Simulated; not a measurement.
# C2H5GeO: rigid scan of one bond length in Python

How does the energy of C2H5GeO change as one bond is stretched? Aim: a rigid scan of one bond length, for C2H5GeO, run from a script. SMILES: C=[C][O][GeH3].

Program: the Python package of the program. Level of theory: PBE/def2-SVP. These are calculated values, not measurements.

## 1. The structure

Bond lengths: C1–C2 1.325 Å, C2–O3 1.389 Å, O3–Ge4 1.810 Å, C1–H5 1.083 Å, C1–H6 1.081 Å, Ge4–H7 1.550 Å, Ge4–H8 1.550 Å, Ge4–H9 1.550 Å. Angles: C1–C2–O3 120.4°, C2–C1–H5 120.6°, C2–C1–H6 119.8°, H5–C1–H6 119.6°, C2–O3–Ge4 120.0°, O3–Ge4–H7 109.5°, O3–Ge4–H8 109.5°, O3–Ge4–H9 109.4°, H7–Ge4–H8 109.5°, H7–Ge4–H9 109.5°, H8–Ge4–H9 109.5°.

No structure file is read: the coordinates are typed or built in the script.

## 2. Script

c2h5geo.py

```python
"""Potential curve of C2H5GeO along one bond."""

import dft as az
import matplotlib.pyplot as plt
import numpy as np


def main() -> None:
    mol = (
        az.Crystal.molecule()
        .atom("C", (2.0227, 0.895, 0.2724))
        .atom("C", (0.7873, 0.6617, -0.146))
        .atom("O", (0.0636, -0.4099, 0.361))
        .atom("Ge", (-1.6228, -0.7177, -0.2189))
        .atom("H", (2.4841, 0.255, 1.0136))
        .atom("H", (2.5766, 1.7323, -0.1293))
        .atom("H", (-2.5093, 0.5148, 0.0939))
        .atom("H", (-1.6053, -0.9672, -1.7487))
        .atom("H", (-2.1968, -1.964, 0.502))
    )

    symbols = [site.symbol for site in mol.cartesian_sites]
    start = np.array([site.position_ang for site in mol.cartesian_sites])
    axis = (start[5] - start[0]) / np.linalg.norm(start[5] - start[0])
    moving = [5]
    lengths, energies = [0.952, 0.995, 1.038, 1.081, 1.125, 1.168, 1.211, 1.276], []
    for length in lengths:
        xyz = start.copy()
        xyz[moving] += (length - np.linalg.norm(start[5] - start[0])) * axis
        point = az.Crystal.molecule()
        for symbol, place in zip(symbols, xyz):
            point = point.atom(symbol, place.tolist())
        calculation = (
            point.calculation()
            .basis(gaussian="def2-SVP")
            .functional("pbe")
            .spin("collinear", total=1)
        )
        rep = calculation.run().report
        energies.append(rep["free_energy_ev"])
        print(f"r = {length:6.3f} A  E = {energies[-1]:.5f} eV  <S^2> = {abs(rep['mean_field']['state']['spin_squared']):.3f}")

    # quartic fit about the minimum
    fit = np.polynomial.Polynomial.fit(lengths, np.array(energies) - min(energies), 4).convert()
    roots = [r.real for r in fit.deriv().roots() if abs(r.imag) < 1e-9 and fit.deriv(2)(r.real) > 0]
    r_e = min(roots, key=lambda r: abs(r - lengths[int(np.argmin(energies))]))
    print(f"minimum of the fit at {r_e:.4f} A, force constant {fit.deriv(2)(r_e):.2f} eV/A^2")
    plt.figure(figsize=(4.5, 3))
    plt.plot(lengths, np.array(energies) - min(energies), "o-")
    plt.xlabel("bond length (A)")
    plt.ylabel("E - E(min) (eV)")
    plt.tight_layout()
    plt.savefig("scan.png", dpi=100)


if __name__ == "__main__":
    main()
```

## 3. The calls as engine input

The package turns the script's settings into the engine's input (first run):

```yaml
crystal:
  periodic: [false, false, false]
  atoms:
    - { symbol: C, position_ang: [2.0227, 0.895, 0.2724] }
    - { symbol: C, position_ang: [0.7873, 0.6617, -0.146] }
    - { symbol: O, position_ang: [0.0636, -0.4099, 0.361] }
    - { symbol: Ge, position_ang: [-1.6228, -0.7177, -0.2189] }
    - { symbol: H, position_ang: [2.4841, 0.255, 1.0136] }
    - { symbol: H, position_ang: [2.5103593940510245, 1.6321677390123175, -0.08126091097724587] }
    - { symbol: H, position_ang: [-2.5093, 0.5148, 0.0939] }
    - { symbol: H, position_ang: [-1.6053, -0.9672, -1.7487] }
    - { symbol: H, position_ang: [-2.1968, -1.964, 0.502] }
basis:
  gaussian:
    orbitals: def2-SVP
hamiltonian:
  xc: pbe
magnetization:
  spin_polarized: true
  initial_magnetization: 1.0
```

## 4. Launch

Command:

```
python c2h5geo.py
```

Standard output:

```text
r =  0.952 A  E = -60693.38951 eV  <S^2> = 0.757
r =  0.995 A  E = -60693.65921 eV  <S^2> = 0.757
r =  1.038 A  E = -60693.81581 eV  <S^2> = 0.757
r =  1.081 A  E = -60693.88314 eV  <S^2> = 0.757
r =  1.125 A  E = -60693.87959 eV  <S^2> = 0.757
r =  1.168 A  E = -60693.82096 eV  <S^2> = 0.757
r =  1.211 A  E = -60693.72023 eV  <S^2> = 0.757
r =  1.276 A  E = -60693.50945 eV  <S^2> = 0.757
minimum of the fit at 1.0999 A, force constant 33.93 eV/A^2
```

It took 53 s on 1 thread of Arm Neoverse V1, shared host; peak memory 0.23 GiB.

## 5. What changed from run to run

The engine's inputs for some of the other runs:

Run 5, against run 1:

```diff
@@ -9 +9 @@
-    - { symbol: H, position_ang: [2.5103593940510245, 1.6321677390123175, -0.08126091097724587] }
+    - { symbol: H, position_ang: [2.598978170490969, 1.7661278428454383, -0.14552912274096808] }
```

Run 6, against run 1:

```diff
@@ -9 +9 @@
-    - { symbol: H, position_ang: [2.5103593940510245, 1.6321677390123175, -0.08126091097724587] }
+    - { symbol: H, position_ang: [2.6210048027852904, 1.7994242848386417, -0.16150330254351172] }
```

Run 8, against run 1:

```diff
@@ -9 +9 @@
-    - { symbol: H, position_ang: [2.5103593940510245, 1.6321677390123175, -0.08126091097724587] }
+    - { symbol: H, position_ang: [2.6763275071524233, 1.8830525577518038, -0.2016244983266447] }
```

## 6. Run by run

One row for each of the 8 runs:

```
run  distance (Å)  energy from run 4 (eV)  <S²>  SCF cycles  CPU time (s)
  1          0.95                  0.4936  0.76          27           6.2
  2          0.99                  0.2239  0.76          27             6
  3          1.04                  0.0673  0.76          27           6.3
  4          1.08                  0.0000  0.76          27           6.4
  5          1.12                  0.0036  0.76          27             7
  6          1.17                  0.0622  0.76          27           6.7
  7          1.21                  0.1629  0.76          23           6.4
  8          1.28                  0.3737  0.76          23           6.6
```

## 7. Outcome

| quantity | value |
| --- | --- |
| bond length at the fit's minimum | 1.0999 Å |
| runs compared | 8 |
| range of energy | 0.494 eV |
| lowest point, distance (Å) | 1.08 |

In words: The lowest point, at 1.08, lies inside the range. The ends stand 0.494 and 0.374 eV above it. The distance scanned is the script's pair 0, 5. Caveats:
- The rest of the molecule is held rigid at a force-field or estimated start geometry, and the basis set is modest; single-reference methods fail as a bond breaks.
- The species is open-shell (spin multiplicity 2).
